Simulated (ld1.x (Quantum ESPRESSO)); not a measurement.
# Potentials for W that differ in a few settings, part 2 of 2

One potential is built and tested. Then a few of its settings are changed, to learn what that costs or gains.

ld1.x (Quantum ESPRESSO) 7.5; first potential PBE, scalar-relativistic. Step numbers count through all parts.

## (3) Testing the new file in other configurations

The input, W.test.in:

```
 &input
   title='W', zed=74., rel=1, dft='PBE', iswitch=2,
   config='[Xe] 4f14 5d4 6s1.5 6p0'
 /
 &test
   file_pseudo='W.UPF', nconf=8,
   configts(1)='5s2 5p6 5d4 6s1.5 6p0',
   configts(2)='5s2 5p6 5d4 6s2 6p0',
   configts(3)='5s2 5p6 5d4 6s1 6p0',
   configts(4)='5s2 5p6 5d4 6s0 6p0',
   configts(5)='5s2 5p6 5d5 6s0 6p0',
   configts(6)='5s2 5p6 5d3 6s0 6p0',
   configts(7)='5s2 5p6 5d4.5 6s1.5 6p0',
   configts(8)='5s1 5p6 5d4 6s2 6p0'
 /
```

On the command line:

```console
$ ld1.x < W.test.in > W.test.out
```

W.test.out, the pseudopotential blocks:

```text
     ---------------------- Testing the pseudopotential ----------------------

     W
     scalar relativistic calculation

     atomic number is 74.00   valence charge is 14.00
     dft =PBE   lsd =0 sic =0 latt =0  beta=0.20 tr2=1.0E-14
     mesh =1273 r(mesh) =  99.08072 xmin = -7.00 dx = 0.01250

     n l     nl             e AE (Ry)        e PS (Ry)    De AE-PS (Ry)
     1 0     5S   1( 2.00)       -6.07578       -6.07575       -0.00003
     2 1     5P   1( 6.00)       -3.44042       -3.44039       -0.00003
     3 2     5D   1( 4.00)       -0.58620       -0.58618       -0.00002
     2 0     6S   1( 1.50)       -0.65091       -0.65091       -0.00001
     3 1     6P   1( 0.00)       -0.29183       -0.29183       -0.00001

     eps = 4.3E-16  iter =  6

     Etot =  -32284.769172 Ry,  -16142.384586 Ha, -439256.661901 eV
     Etotps =  -191.842398 Ry,     -95.921199 Ha,   -2610.148789 eV

     Ekin =      37.822566 Ry,      18.911283 Ha,     514.602220 eV
     Encl =    -296.010857 Ry,    -148.005429 Ha,   -4027.432884 eV
     Ehrt =     107.548736 Ry,      53.774368 Ha,    1463.275100 eV
     Ecxc =     -73.297165 Ry,     -36.648583 Ha,    -997.258740 eV
     (Ecc =     -50.790530 Ry,     -25.395265 Ha,    -691.040369 eV)
     Epseu=      32.094323 Ry,      16.047162 Ha,     436.665515 eV

     ---------------------- End of pseudopotential test ----------------------

     ---------------------- Testing the pseudopotential ----------------------

     W
     [...]
     n l     nl             e AE (Ry)        e PS (Ry)    De AE-PS (Ry)
     1 0     5S   1( 2.00)       -5.81173       -5.81414        0.00241
     2 1     5P   1( 6.00)       -3.17526       -3.17744        0.00218
     3 2     5D   1( 4.00)       -0.32927       -0.32934        0.00007
     2 0     6S   1( 2.00)       -0.41988       -0.41963       -0.00024
     3 1     6P   1( 0.00)       -0.10005       -0.10002       -0.00003

     eps = 7.2E-15  iter = 13

     Etot =  -32285.036163 Ry,  -16142.518081 Ha, -439260.294494 eV
     Etotps =  -192.109412 Ry,     -96.054706 Ha,   -2613.781701 eV
     dEtot_ae =      -0.266991 Ry
     dEtot_ps =      -0.267014 Ry,   Delta E=       0.000023 Ry

     [...]
     ---------------------- End of pseudopotential test ----------------------

     ---------------------- Testing the pseudopotential ----------------------

     W
     [...]
     n l     nl             e AE (Ry)        e PS (Ry)    De AE-PS (Ry)
     1 0     5S   1( 2.00)       -6.36222       -6.35945       -0.00277
     2 1     5P   1( 6.00)       -3.72754       -3.72502       -0.00252
     3 2     5D   1( 4.00)       -0.86192       -0.86186       -0.00006
     2 0     6S   1( 1.00)       -0.89530       -0.89567        0.00038
     3 1     6P   1( 0.00)       -0.50053       -0.50067        0.00014

     eps = 5.6E-15  iter = 12

     Etot =  -32284.383265 Ry,  -16142.191633 Ha, -439251.411371 eV
     Etotps =  -191.456265 Ry,     -95.728133 Ha,   -2604.895192 eV
     dEtot_ae =       0.385907 Ry
     dEtot_ps =       0.386132 Ry,   Delta E=      -0.000225 Ry

     [...]
     ---------------------- End of pseudopotential test ----------------------

     ---------------------- Testing the pseudopotential ----------------------

     W
     [...]
     n l     nl             e AE (Ry)        e PS (Ry)    De AE-PS (Ry)
     1 0     5S   1( 2.00)       -6.99354       -6.98467       -0.00887  !
     2 1     5P   1( 6.00)       -4.35840       -4.35021       -0.00820  !
     3 2     5D   1( 4.00)       -1.46122       -1.46116       -0.00007
     2 0     6S   1( 0.00)       -1.41739       -1.41899        0.00159
     3 1     6P   1( 0.00)       -0.95514       -0.95610        0.00096

     eps = 1.9E-15  iter = 13

     Etot =  -32283.230847 Ry,  -16141.615423 Ha, -439235.731921 eV
     Etotps =  -190.302525 Ry,     -95.151263 Ha,   -2589.197760 eV
     dEtot_ae =       1.538325 Ry
     dEtot_ps =       1.539872 Ry,   Delta E=      -0.001547 Ry

     [...]
     ---------------------- End of pseudopotential test ----------------------

     ---------------------- Testing the pseudopotential ----------------------

     W
     [...]
     n l     nl             e AE (Ry)        e PS (Ry)    De AE-PS (Ry)
     1 0     5S   1( 2.00)       -6.18389       -6.17629       -0.00759  !
     2 1     5P   1( 6.00)       -3.56129       -3.55402       -0.00727  !
     3 2     5D   1( 5.00)       -0.74575       -0.74647        0.00072
     2 0     6S   1( 0.00)       -0.83049       -0.83186        0.00136
     3 1     6P   1( 0.00)       -0.46085       -0.46138        0.00054

     eps = 6.6E-16  iter = 15

     Etot =  -32284.323829 Ry,  -16142.161914 Ha, -439250.602699 eV
     Etotps =  -191.395949 Ry,     -95.697975 Ha,   -2604.074553 eV
     dEtot_ae =       0.445343 Ry
     dEtot_ps =       0.446448 Ry,   Delta E=      -0.001105 Ry

     [...]
     ---------------------- End of pseudopotential test ----------------------

     ---------------------- Testing the pseudopotential ----------------------

     W
     [...]
     n l     nl             e AE (Ry)        e PS (Ry)    De AE-PS (Ry)
     1 0     5S   1( 2.00)       -7.93503       -7.92667       -0.00836  !
     2 1     5P   1( 6.00)       -5.27905       -5.27217       -0.00688  !
     3 2     5D   1( 3.00)       -2.28639       -2.28532       -0.00107
     2 0     6S   1( 0.00)       -2.08186       -2.08317        0.00131
     3 1     6P   1( 0.00)       -1.53018       -1.53150        0.00132

     eps = 3.1E-15  iter = 17

     Etot =  -32281.365306 Ry,  -16140.682653 Ha, -439210.349951 eV
     Etotps =  -188.437302 Ry,     -94.218651 Ha,   -2563.820110 eV
     dEtot_ae =       3.403866 Ry
     dEtot_ps =       3.405095 Ry,   Delta E=      -0.001230 Ry

     [...]
     ---------------------- End of pseudopotential test ----------------------

     ---------------------- Testing the pseudopotential ----------------------

     W
     [...]
     n l     nl             e AE (Ry)        e PS (Ry)    De AE-PS (Ry)
     1 0     5S   1( 2.00)       -5.73699       -5.73679       -0.00021
     2 1     5P   1( 6.00)       -3.10594       -3.10565       -0.00029
     3 2     5D   1( 4.50)       -0.28400       -0.28418        0.00018
     2 0     6S   1( 1.50)       -0.39787       -0.39789        0.00002
     3 1     6P   1( 0.00)       -0.09129       -0.09129       -0.00000

     eps = 3.2E-15  iter = 15

     Etot =  -32284.985079 Ry,  -16142.492540 Ha, -439259.599470 eV
     Etotps =  -192.058293 Ry,     -96.029147 Ha,   -2613.086200 eV
     dEtot_ae =      -0.215907 Ry
     dEtot_ps =      -0.215896 Ry,   Delta E=      -0.000012 Ry

     [...]
     ---------------------- End of pseudopotential test ----------------------
```

1 test gave no usable energy difference (5s1 5p6 5d4 6s2 6p0); the test run stopped with "negative rho".

Excitation and ionisation energies from 5s2 5p6 5d4 6s1.5 6p0, with the error of the potential.

| valence configuration | charge | ΔE all-electron (eV) | error AE − PS (meV) |
| --- | --- | --- | --- |
| 5s2 5p6 5d4 6s2 6p0 | 0 | -3.633 | +0.3 |
| 5s2 5p6 5d4 6s1 6p0 | +1 | 5.251 | -3.1 |
| 5s2 5p6 5d4 6s0 6p0 | +2 | 20.930 | -21 |
| 5s2 5p6 5d5 6s0 6p0 | +1 | 6.059 | -15 |
| 5s2 5p6 5d3 6s0 6p0 | +3 | 46.312 | -17 |
| 5s2 5p6 5d4.5 6s1.5 6p0 | 0 | -2.938 | -0.2 |

## (4) Scattering by logarithmic derivatives

Taken from the files of the generation run. The phase is arctan(r·u′/u) with u = r·R, unwrapped, with energies in Ry. A pole is an energy at which the radial function vanishes at the test radius. The pseudo phase is shifted by a multiple of π to meet the all-electron one at the reference energy. Levels narrower than the energy grid can be missing from the poles. Left out: p, where the overlap operator is not positive , so their phases aren't trusted. The last column is the largest difference on the grid between −1 and +1 Ry.

```tsv
channel	radius (bohr)	reference (Ry)	poles AE	poles PS	window around the reference with phases within 0.05 rad (Ry)	largest difference near zero (rad)
s	2.86	-0.65	-6.05, 1.15	-6.05, 1.16	below 4.4	0.000
d	2.86	-0.59	-0.17	-0.17, 4.95	the whole range	0.004
```

Phases (rad) along the scan:

```
E (Ry)    d AE    d PS    s AE    s PS
 -8.00   1.444   1.444   1.436   1.436
 -7.52   1.440   1.440   1.431   1.431
 -7.04   1.436   1.435   1.424   1.424
 -6.56   1.430   1.430   1.416   1.416
 -6.08   1.425   1.424  -1.057  -1.051
 -5.60   1.418   1.417  -1.732  -1.732
 -5.12   1.410   1.410  -1.745  -1.745
 -4.64   1.401   1.401  -1.757  -1.757
 -4.16   1.390   1.390  -1.773  -1.773
 -3.68   1.377   1.376  -1.792  -1.792
 -3.20   1.360   1.359  -1.818  -1.818
 -2.72   1.337   1.336  -1.854  -1.854
 -2.24   1.303   1.302  -1.911  -1.911
 -1.76   1.246   1.244  -2.013  -2.013
 -1.28   1.110   1.107  -2.253  -2.253
 -0.80   0.209   0.206  -3.077  -3.077
 -0.32  -1.473  -1.474  -4.166  -4.166
  0.16  -1.692  -1.694  -4.501  -4.501
  0.64  -1.812  -1.815  -4.633  -4.633
  1.12  -1.958  -1.962  -4.708  -4.708
  1.60  -2.260  -2.268  -4.762  -4.762
  2.08  -3.165  -3.174  -4.810  -4.810
  2.56  -4.107  -4.107  -4.861  -4.860
  3.04  -4.415  -4.415  -4.927  -4.924
  3.52  -4.544  -4.546  -5.029  -5.024
  4.00  -4.616  -4.620  -5.243  -5.227
  4.48  -4.665  -4.672  -5.895  -5.828
  4.96  -4.702  -4.713  -7.034  -6.975
```

## (5) Cutoff and ghost test in a Bessel basis

This step uses the generator's waves and projectors in a separate script. Basis: spherical Bessel functions vanishing at 20 bohr, q² up to the cutoff; potential fixed at the reference.

No cutoffs are read. The overlap operator is not positive in p (lowest eigenvalue -0.073), so the test is not defined there. The ghost test is not conclusive.

## (6) Changed: waves 5d (bound): rcut 2.15, rcutus 2.66 bohr; 5d channel at 2.7 Ry: rcut 2.15, rcutus …

In full, the change is: waves 5d (bound): rcut 2.15, rcutus 2.66 bohr; 5d channel at 2.7 Ry: rcut 2.15, rcutus 2.66 bohr; local potential all-electron potential smoothed inside 1.90 bohr (lloc = -1).

The input, W.in:

```
 &input
   title='W', zed=74., rel=1, dft='PBE', iswitch=3,
   config='[Xe] 4f14 5d4 6s1.5 6p0',
   nld=3, rlderiv=2.90, eminld=-8.0, emaxld=5.0, deld=0.04
 /
 &inputp
   pseudotype=3, tm=.true., lloc=-1, rcloc=1.90,
   nlcc=.true., new_core_ps=.true., rcore=1.00,
   which_augfun='PSQ', rmatch_augfun_nc=.true.,
   file_pseudopw='W.UPF', file_wfcaegen='ae.wfc', file_wfcncgen='nc.wfc', file_beta='beta', file_chi='chi', file_wfcusgen='us.wfc'
 /
6
5S  1  0   2.00   0.00  1.65  1.90  0.0
6S  2  0   1.50   0.00  1.65  1.90  0.0
5P  2  1   6.00   0.00  1.65  1.95  0.0
6P  3  1   0.00   0.00  1.65  1.95  0.0
5D  3  2   4.00   0.00  2.15  2.66  0.0
5D  3  2   0.00   2.70  2.15  2.66  0.0
 &test
   configts(1)='5s2 5p6 5d4 6s1.5 6p0'
 /
```

On the command line:

```console
$ ld1.x < W.in > W.out
```

What the program wrote to W.out (without the banner and most projector matrices):

```text
     Program LD1 v.7.5
     [... all-electron run as in step 2 ...]


     --------------------- Generating US pseudopotential ---------------------

      Generating local potential from pseudized AE potential:
      Matching radius rcloc =   1.9000

      Local pseudo, rcloc= 1.908 Estimated cut-off energy=     6.78 Ry

      Computing core charge for nlcc:

       r > 1.01 : true rho core
      Core charge pseudized with two Bessel functions
      Integrated core pseudo-charge :  17.94
      Wfc-us  5S rcutus= 1.908  Estimated cut-off energy=    15.63 Ry
      Wfc-us  6S rcutus= 1.908  Estimated cut-off energy=    31.83 Ry
      Wfc-us  5P rcutus= 1.956  Estimated cut-off energy=    22.34 Ry
      Wfc-us  6P rcutus= 1.956  Estimated cut-off energy=    41.21 Ry
      Wfc-us  5D rcutus= 2.640  Estimated cut-off energy=    16.77 Ry
      Wfc-us  5D rcutus= 2.640  Estimated cut-off energy=    15.89 Ry

     Q pseudized with Bessel functions
     Expected ecutrho=     159.4286 due to l1=  1   l2=  2

     ------------------- End of pseudopotential generation -------------------

     [... all-electron run as in step 2 ...]


     Computing logarithmic derivative in   2.89998
     Computing logarithmic derivative in   2.89998
     Computing the partial wave expansion
     R is outside the sphere for l=    0 j= 0.00
     R is outside the sphere for l=    0 j= 0.00
     R is outside the sphere for l=    1 j= 0.00
     R is outside the sphere for l=    1 j= 0.00
     R is outside the sphere for l=    2 j= 0.00
     R is outside the sphere for l=    2 j= 0.00

     ---------------------- Testing the pseudopotential ----------------------

     W
     scalar relativistic calculation

     atomic number is 74.00   valence charge is 14.00
     dft =PBE   lsd =0 sic =0 latt =0  beta=0.20 tr2=1.0E-14
     mesh =1273 r(mesh) =  99.08072 xmin = -7.00 dx = 0.01250

     n l     nl             e AE (Ry)        e PS (Ry)    De AE-PS (Ry)
     1 0     5S   1( 2.00)       -6.07578       -6.07574       -0.00004
     2 1     5P   1( 6.00)       -3.44042       -3.44039       -0.00003
     3 2     5D   1( 4.00)       -0.58620       -0.58618       -0.00002
     2 0     6S   1( 1.50)       -0.65091       -0.65091       -0.00001
     3 1     6P   1( 0.00)       -0.29183       -0.29183       -0.00001

     eps = 1.5E-15  iter =  6

     Etot =  -32284.769172 Ry,  -16142.384586 Ha, -439256.661901 eV
     Etotps =  -191.972497 Ry,     -95.986248 Ha,   -2611.918877 eV

     Ekin =      37.386570 Ry,      18.693285 Ha,     508.670198 eV
     Encl =    -269.601852 Ry,    -134.800926 Ha,   -3668.120064 eV
     Ehrt =     107.674749 Ry,      53.837374 Ha,    1464.989591 eV
     Ecxc =     -73.346648 Ry,     -36.673324 Ha,    -997.931986 eV
     (Ecc =     -50.790530 Ry,     -25.395265 Ha,    -691.040369 eV)
     Epseu=       5.914685 Ry,       2.957342 Ha,      80.473384 eV

     ---------------------- End of pseudopotential test ----------------------
```

Wall time 3.9 s (1 thread, shared host). (Generation and the later configuration tests together.)

The test run was repeated on this file; only its results are given.

1 test gave no usable energy difference (5s1 5p6 5d4 6s2 6p0); the test run stopped with "negative rho".

Excitation and ionisation energies from 5s2 5p6 5d4 6s1.5 6p0, with the error of the potential.

| valence configuration | charge | ΔE all-electron (eV) | error AE − PS (meV) |
| --- | --- | --- | --- |
| 5s2 5p6 5d4 6s2 6p0 | 0 | -3.633 | +0.4 |
| 5s2 5p6 5d4 6s1 6p0 | +1 | 5.251 | -2.8 |
| 5s2 5p6 5d4 6s0 6p0 | +2 | 20.930 | -18 |
| 5s2 5p6 5d5 6s0 6p0 | +1 | 6.059 | -18 |
| 5s2 5p6 5d3 6s0 6p0 | +3 | 46.312 | -21 |
| 5s2 5p6 5d4.5 6s1.5 6p0 | 0 | -2.938 | -0.5 |

With this change the largest error in the tests that it solved is -21 meV (5s2 5p6 5d3 6s0 6p0) and the overlap operator is still not positive definite.

## (7) Results

This closing draws on all 2 parts.

No cutoffs could be read for these potentials. Test errors are all-electron less pseudo. 

| change | outcome | bound ghosts | largest test error (meV) | phase difference near zero (rad) | lowest overlap eigenvalue (Bessel basis) |
| --- | --- | --- | --- | --- | --- |
| first potential | generated, overlap not positive | not determined | -21 (1 test unsolved) | 0.004 | -0.073 |
| waves 5d (bound): rcut 2.15, rcutus 2.66 bohr; 5d channel at 2.7 Ry: rcut 2.15, rcutus 2.66 bohr; local potential all-electron potential smoothed inside 1.90 bohr (lloc = -1) | generated, overlap not positive | not determined | -21 (1 test unsolved) | 0.004 | -1.664 |

What this shows: 

The first potential by itself. The overlap operator is not positive definite in p, so a plane-wave run would break down once the basis is large enough. The worst unpolarised test, 5s2 5p6 5d4 6s0 6p0, is off by 21 meV on 20.9 eV; by total energies transferability rates as good where solved. 
